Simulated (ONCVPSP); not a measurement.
# Pseudopotential generation for nitrogen: ONCV, PBEsol

Task: generate the file, and judge it by its errors in other configurations, its logarithmic derivatives, its ghosts and its cutoff.

Method: ONCVPSP 4.0.1, PBEsol, scalar-relativistic.

## Step 1: The design

The settings as typed:

```json
{
  "element": "nitrogen (N, Z = 7)",
  "type": "optimised norm-conserving Vanderbilt (ONCV)",
  "frozen core": "none",
  "valence charge": "7",
  "reference configuration": "1s2 2s2 2p3",
  "partial waves": "1s+2s: rc 0.50 bohr, ncon 4, nbas 8, qcut 24.7 1/bohr, 2 projectors; 2p: rc 1.45 bohr, ncon 3, nbas 7, qcut 7.4 1/bohr, 1 projector; d scattering state at 0.15 Ha: rc 1.60 bohr, ncon 4, nbas 8, qcut 5.8 1/bohr, 2 projectors, debl 2.6 Ha",
  "local potential": "polynomial inside 0.40 bohr (lpopt 3, dvloc0 4 Ha)",
  "core correction": "not asked for"
}
```

## Step 2: The generation run

N.dat

```
# ATOM AND REFERENCE CONFIGURATION
# atsym  z   nc   nv     iexc    psfile
  N 7.00    0    3  -116133      upf
#
#   n    l    f
    1    0    2.00
    2    0    2.00
    2    1    3.00
#
# PSEUDOPOTENTIAL AND OPTIMIZATION
# lmax
    2
#
#   l,   rc,      ep,       ncon, nbas, qcut
    0    0.50    0.00    4    8   24.70
    1    1.45    0.00    3    7    7.40
    2    1.60    0.15    4    8    5.80
#
# LOCAL POTENTIAL
# lloc, lpopt,  rc(5),   dvloc0
    4    3    0.40    4.00
#
# VANDERBILT-KLEINMAN-BYLANDER PROJECTORs
# l, nproj, debl
    0    2    3.70
    1    1    3.10
    2    2    2.60
#
# MODEL CORE CHARGE
# icmod, fcfact, rcfact
    0    0.00    0.00
#
# LOG DERIVATIVE ANALYSIS
# epsh1, epsh2, depsh
  -12.00    5.00    0.04
#
# OUTPUT GRID
# rlmax, drl
    6.00    0.01
#
# TEST CONFIGURATIONS
# ncnf
    4
# nvcnf
#   n    l    f
    3
    1    0    2.00
    2    0    2.00
    2    1    2.00
#
    3
    1    0    2.00
    2    0    2.00
    2    1    1.00
#
    3
    1    0    2.00
    2    0    2.00
    2    1    0.00
#
    3
    1    0    2.00
    2    0    2.00
    2    1    2.50
#
```

Command:

```sh
oncvpsp.x < N.dat > N.out
```

What the program wrote to N.out (without the consistency checks and plot data):

```text
ONCVPSP  (Optimized Norm-Conservinng Vanderbilt PSeudopotential)
scalar-relativistic version 4.0.1

#   n    l    f        energy (Ha)
    1    0    2.00    -1.4078261E+01
    2    0    2.00    -6.7823740E-01
    2    1    3.00    -2.5857614E-01

Reference configufation results
  iterations    23
  all-electron total energy (Ha)   -5.42417131D+01

Begin loop to  construct optimized pseudo wave functions
and semi-local pseudopoentials for all angular momenta

Calculating optimized projector #   1

 for l=   0

    Fraction of norm inside rc  0.954102
    Optimizing pswf for qcut=  24.66 a_B^-1,  ecut= 304.14 Ha
    Residual kinetic energy error=  1.44D-05 Ha

    Energy error per electron        Cutoff
         Ha          eV             Ha
         0.01000     0.27211      205.14
         0.00100     0.02721      245.32
         0.00010     0.00272      276.89
         0.00001     0.00027      352.11

Calculating optimized projector #   2

 for l=   0

    Fraction of norm inside rc  0.036878
    Optimizing pswf for qcut=  24.66 a_B^-1,  ecut= 304.14 Ha
    Residual kinetic energy error=  7.57D-06 Ha

    Energy error per electron        Cutoff
         Ha          eV             Ha
         0.01000     0.27211      163.34
         0.00100     0.02721      218.99
         0.00010     0.00272      262.62
         0.00001     0.00027      299.02

Calculating optimized projector #   1

 for l=   1

    Fraction of norm inside rc  0.575882
    Optimizing pswf for qcut=   7.41 a_B^-1,  ecut=  27.44 Ha
    Residual kinetic energy error=  4.83D-05 Ha

    Energy error per electron        Cutoff
         Ha          eV             Ha
         0.01000     0.27211       16.66
         0.00100     0.02721       21.86
         0.00010     0.00272       26.12
         0.00001     0.00027       74.95

   Wellstate for l =  2  n =  3
     eigenvalue =   0.1500
     asymptotic potential =   0.6500
     half-point radius = 13.2139

   Wellstate for l =  2  n =  4
     eigenvalue =   2.7500
     asymptotic potential =   3.2500
     half-point radius =  2.8142

Calculating optimized projector #   1

 for l=   2

    Fraction of norm inside rc  0.001635
    Optimizing pswf for qcut=   5.81 a_B^-1,  ecut=  16.86 Ha
    Residual kinetic energy error=  4.73D-07 Ha

    Energy error per electron        Cutoff
         Ha          eV             Ha
         0.01000     0.27211        0.41
         0.00100     0.02721        1.51
         0.00010     0.00272        4.93
         0.00001     0.00027       10.25

Calculating optimized projector #   2

 for l=   2

    Fraction of norm inside rc  0.290340
    Optimizing pswf for qcut=   5.81 a_B^-1,  ecut=  16.86 Ha
    Residual kinetic energy error=  2.24D-03 Ha

    Energy error per electron        Cutoff
         Ha          eV             Ha
         0.01000     0.27211       12.71
         0.00100     0.02721       18.73
         0.00010     0.00272       36.32
         0.00001     0.00027       96.19

Construct Vanderbilt / Kleinmman-Bylander projectors

B matrix Hermiticity error, ll=   0
   1   2    2.0272E-03

  Orthonormal projector coefficients -4.0424E+01 -1.1148E+01

B matrix Hermiticity error, ll=   2
   1   2    6.6696E-06

  Orthonormal projector coefficients -2.2404E+01 -2.2949E+00

Pseudoatom total energy  -53.384335

Diagnostic tests using Vanderbilt-Kleinman-Bylander pseudopotentials
  1 or more projectors used as specified by nproj input data

   l    rcore       rmatch      e in        delta e   norm test  slope test

   0   0.5010261   0.5162383 -14.0782609   0.0000220   1.0003972   1.0003315
   0   0.5010261   0.5162383  -0.6782374   0.0000515   1.0001005   1.0000887

   1   1.4531180   1.4972378  -0.2585761  -0.0000349   0.9999893   0.9998696

   2   1.6086685   1.6575111   0.1500000   0.0000081   0.9999519   0.9999519
   2   1.6086685   1.6575111   2.7500000   0.0000208   0.9999376   0.9999376

 Testing for bound ghosts
   n   l    E NL Schr. Eq   E Basis Diag.   E Cutoff

   1   0      -14.078239      -14.078104   1048.85
   2   0       -0.678186        0.601820   1048.85

   2   1       -0.258611       -0.249329     72.79

       2                       -2.215729    131.69  WARNING - GHOST(-)

 Testing for highly-localized positive-energy ghosts
       l    <radius>/rc     E Basis Diag.   E Cutoff

Test configuration 0

   n   l     f        eae           eps        diff
   1   0  2.0000  -14.07826094  -14.07823890    2.20D-05
   2   0  2.0000   -0.67823740   -0.67818585    5.15D-05
   2   1  3.0000   -0.25857614   -0.25861105   -3.49D-05

    Total energies and differences
      AE_ref= -5.42417131D+01  AE_tst= -5.42417131D+01  dif=  0.00D+00
      PS_ref= -5.33843349D+01  PS_tst= -5.33843349D+01  dif=  5.68D-14
      PSP excitation error= -5.68D-14

Test configuration 1

   n   l     f        eae           eps        diff
   1   0  2.0000  -14.70031204  -14.68962844    1.07D-02
   2   0  2.0000   -1.18720198   -1.18717254    2.94D-05
   2   1  2.0000   -0.75697434   -0.75524403    1.73D-03

    Total energies and differences
      AE_ref= -5.42417131D+01  AE_tst= -5.37448299D+01  dif=  4.97D-01
      PS_ref= -5.33843349D+01  PS_tst= -5.28879496D+01  dif=  4.96D-01
      PSP excitation error=  4.98D-04

Test configuration 2

   n   l     f        eae           eps        diff
   1   0  2.0000  -15.51414266  -15.47473915    3.94D-02
   2   0  2.0000   -1.79931263   -1.79583586    3.48D-03
   2   1  1.0000   -1.37310305   -1.36248392    1.06D-02

    Total energies and differences
      AE_ref= -5.42417131D+01  AE_tst= -5.26887532D+01  dif=  1.55D+00
      PS_ref= -5.33843349D+01  PS_tst= -5.18371396D+01  dif=  1.55D+00
      PSP excitation error=  5.76D-03

Test configuration 3

   n   l     f        eae           eps        diff
   1   0  2.0000  -16.50284249  -16.40653650    9.63D-02
   2   0  2.0000   -2.49361961   -2.47824221    1.54D-02

    Total energies and differences
      AE_ref= -5.42417131D+01  AE_tst= -5.09657752D+01  dif=  3.28D+00
      PS_ref= -5.33843349D+01  PS_tst= -5.01349338D+01  dif=  3.25D+00
      PSP excitation error=  2.65D-02

Test configuration 4

   n   l     f        eae           eps        diff
   1   0  2.0000  -14.36376756  -14.36004359    3.72D-03
   2   0  2.0000   -0.91801631   -0.91816356   -1.47D-04
   2   1  2.5000   -0.49148494   -0.49113434    3.51D-04

    Total energies and differences
      AE_ref= -5.42417131D+01  AE_tst= -5.40556603D+01  dif=  1.86D-01
      PS_ref= -5.33843349D+01  PS_tst= -5.31983256D+01  dif=  1.86D-01
      PSP excitation error=  4.35D-05
```

It took 2.6 s on 1 thread of Intel Xeon Platinum 8488C, shared host.

All-electron and pseudo partial waves u(r) = r·R(r), from the program's wave files:

| r (bohr) | 1s AE | 1s PS | 2p AE | 2p PS |
| --- | --- | --- | --- | --- |
| 0.080 | 1.6086 | 1.3055 | 0.0496 | 0.0195 |
| 0.160 | 1.8693 | 1.9237 | 0.1539 | 0.0759 |
| 0.240 | 1.6494 | 1.8054 | 0.2729 | 0.1627 |
| 0.320 | 1.3051 | 1.3753 | 0.3874 | 0.2706 |
| 0.400 | 0.9754 | 0.9844 | 0.4886 | 0.3883 |
| 0.480 | 0.7044 | 0.7041 | 0.5737 | 0.5045 |
| 0.560 | 0.4977 | 0.4975 | 0.6425 | 0.6092 |
| 0.640 | 0.3464 | 0.3463 | 0.6955 | 0.6953 |
| 0.720 | 0.2384 | 0.2383 | 0.7341 | 0.7589 |
| 0.800 | 0.1626 | 0.1625 | 0.7597 | 0.7994 |
| 0.880 | 0.1102 | 0.1101 | 0.7743 | 0.8189 |
| 0.960 | 0.0742 | 0.0742 | 0.7797 | 0.8211 |
| 1.040 | 0.0498 | 0.0498 | 0.7775 | 0.8104 |
| 1.120 | 0.0333 | 0.0333 | 0.7693 | 0.7914 |
| 1.200 | 0.0222 | 0.0222 | 0.7563 | 0.7683 |
| 1.280 | 0.0148 | 0.0148 | 0.7396 | 0.7442 |
| 1.360 | 0.0098 | 0.0098 | 0.7200 | 0.7209 |
| 1.440 | 0.0065 | 0.0065 | 0.6984 | 0.6984 |
| 1.520 | 0.0043 | 0.0043 | 0.6753 | 0.6753 |
| 1.600 | 0.0028 | 0.0028 | 0.6512 | 0.6512 |
| 1.680 | 0.0019 | 0.0019 | 0.6266 | 0.6266 |
| 1.760 | 0.0012 | 0.0012 | 0.6016 | 0.6016 |
| 1.840 | 0.0008 | 0.0008 | 0.5767 | 0.5767 |
| 1.920 | 0.0005 | 0.0005 | 0.5520 | 0.5520 |
| 2.000 | 0.0004 | 0.0004 | 0.5276 | 0.5276 |
| 2.080 | 0.0002 | 0.0002 | 0.5037 | 0.5037 |

## Step 3: Transferability, from the output's test configurations

Energies count from the reference configuration 1s2 2s2 2p3; the error is all-electron less pseudo.

```tsv
valence configuration	charge	ΔE all-electron (eV)	error AE − PS (meV)
1s2 2s2 2p2	+1	13.521	+14
1s2 2s2 2p1	+2	42.258	+157
1s2 2s2 2p0	+3	89.142	+721
1s2 2s2 2p2.5	+0.5	5.063	+1.2
```

## Step 4: Does it scatter like the atom?

Taken from the files of the generation run. The phase is arctan(r·R′/R) of the radial function R, unwrapped, with energies in Ha. A pole is an energy at which the radial function vanishes at the test radius. The pseudo phase is shifted by a multiple of π to meet the all-electron one at the reference energy. Levels narrower than the energy grid can be missing from the poles. The last column is the largest difference on the grid between −0.5 and +0.5 Ha.

| channel | radius (bohr) | reference (Ha) | poles AE | poles PS | window around the reference with phases within 0.05 rad (Ha) | largest difference near zero (rad) |
| --- | --- | --- | --- | --- | --- | --- |
| s | 0.51 | -0.68 | none | none | the whole range | 0.000 |
| p | 1.47 | -0.26 | 0.84 | 0.88 | below 2.0 | 0.003 |
| d | 1.63 | 0.15 | 4.09 | -2.20, 4.11 | above -2.1 | 0.000 |

Phases (rad) along the scan:

```csv
E (Ha),p AE,p PS,s AE,s PS
-11.96,1.407,1.406,1.562,1.562
-11.08,1.399,1.399,1.485,1.485
-10.20,1.390,1.390,1.422,1.422
-9.32,1.380,1.379,1.368,1.368
-8.44,1.368,1.367,1.320,1.320
-7.56,1.353,1.353,1.275,1.275
-6.68,1.335,1.334,1.232,1.232
-5.80,1.311,1.311,1.190,1.190
-4.92,1.280,1.280,1.147,1.147
-4.04,1.234,1.235,1.103,1.103
-3.16,1.162,1.163,1.055,1.055
-2.28,1.021,1.024,1.004,1.004
-1.40,0.626,0.632,0.948,0.948
-0.52,-0.687,-0.686,0.886,0.886
0.36,-1.412,-1.409,0.817,0.817
1.24,-1.672,-1.656,0.738,0.738
2.12,-1.913,-1.855,0.648,0.648
3.00,-2.482,-2.211,0.546,0.547
3.88,-3.821,-3.276,0.431,0.431
4.76,-4.338,-4.173,0.302,0.303
```

## Step 5: Plane-wave cutoff and ghosts

Read off the output, the cutoffs (Ha) at which the residual kinetic energy of the hardest occupied pseudo-wave falls to 1 and 0.1 mHa per electron: 245 Ha and 277 Ha.

The program's own ghost test: GHOST(-) flagged for d at -60.3 eV; no localised positive-energy state flagged.

Cutoff (Ha) at which the first wave of each channel reaches a given error (Ha per electron):

```csv
error,s,p,d
1.0e-02,205.1,16.7,0.4
3.2e-03,226.4,19.4,0.8
1.0e-03,245.3,21.9,1.5
3.2e-04,262.0,23.9,2.9
1.0e-04,276.9,26.1,4.9
3.2e-05,291.5,33.1,7.6
1.0e-05,352.1,75.0,10.2
```

## Step 6: Results

| quantity | value |
| --- | --- |
| cutoffs for 1 and 0.1 mHa per electron, occupied waves | 245 Ha and 277 Ha |
| bound ghosts | d at -60.29 eV |
| GHOST(+) flags | none at low energy |
| largest test error (AE − PS) | +721 meV, for 1s2 2s2 2p0 |
| largest phase difference near zero energy, channels read | 0.003 rad |

What this shows: A bound ghost (d) makes it unfit for use: electrons can fall into a state that the atom doesn't have. By total energies transferability is poor: the largest error is 721 meV on 89.1 eV, for 1s2 2s2 2p0. That test lies far up in energy; among those under 40 eV, nearer to bonding, the largest error is 14 meV. It counts as very hard, with 245 Ha needed at the looser tolerance. Near zero energy the phases of the channels with partial waves agree within 0.003 rad. The pseudo curves have a pole with no partner nearby in the atom's: d at -2.20 Ha.
